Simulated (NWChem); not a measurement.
**Correlation energy of imidazole (C3H4N2)**

SMILES: c1c[nH]cn1
```xyz
9

C      0.8914     0.7617     0.0000
C      0.9839    -0.6129     0.0000
N     -0.3200    -1.0584     0.0000
C     -1.1249     0.0466     0.0000
N     -0.4237     1.1565     0.0000
H      1.7070     1.4842     0.0000
H      1.8322    -1.2927     0.0000
H     -0.6227    -2.0250     0.0000
H     -2.2130    -0.0265     0.0000
```
Charge 0, spin multiplicity 1.

All runs are NWChem calculations. Structure: optimised with B3LYP/def2-SVP, a minimum by its harmonic frequencies.

Basis set: def2-SVP. Each correlation energy counts from its own Hartree-Fock reference.

The correlated methods keep 5 core orbitals frozen. No row is a measurement; the coupled-cluster row has its own basis-set and correlation limits.

Question: For the correlation energy, MP2 gives -719.9 mHa and SCS-MP2 gives -698.5 mHa. What do CCSD, CCSD+T(CCSD), CCSD(T) give?

Answer: CCSD: -744.4 mHa; CCSD+T(CCSD): -775.9 mHa; CCSD(T): -774.9 mHa.
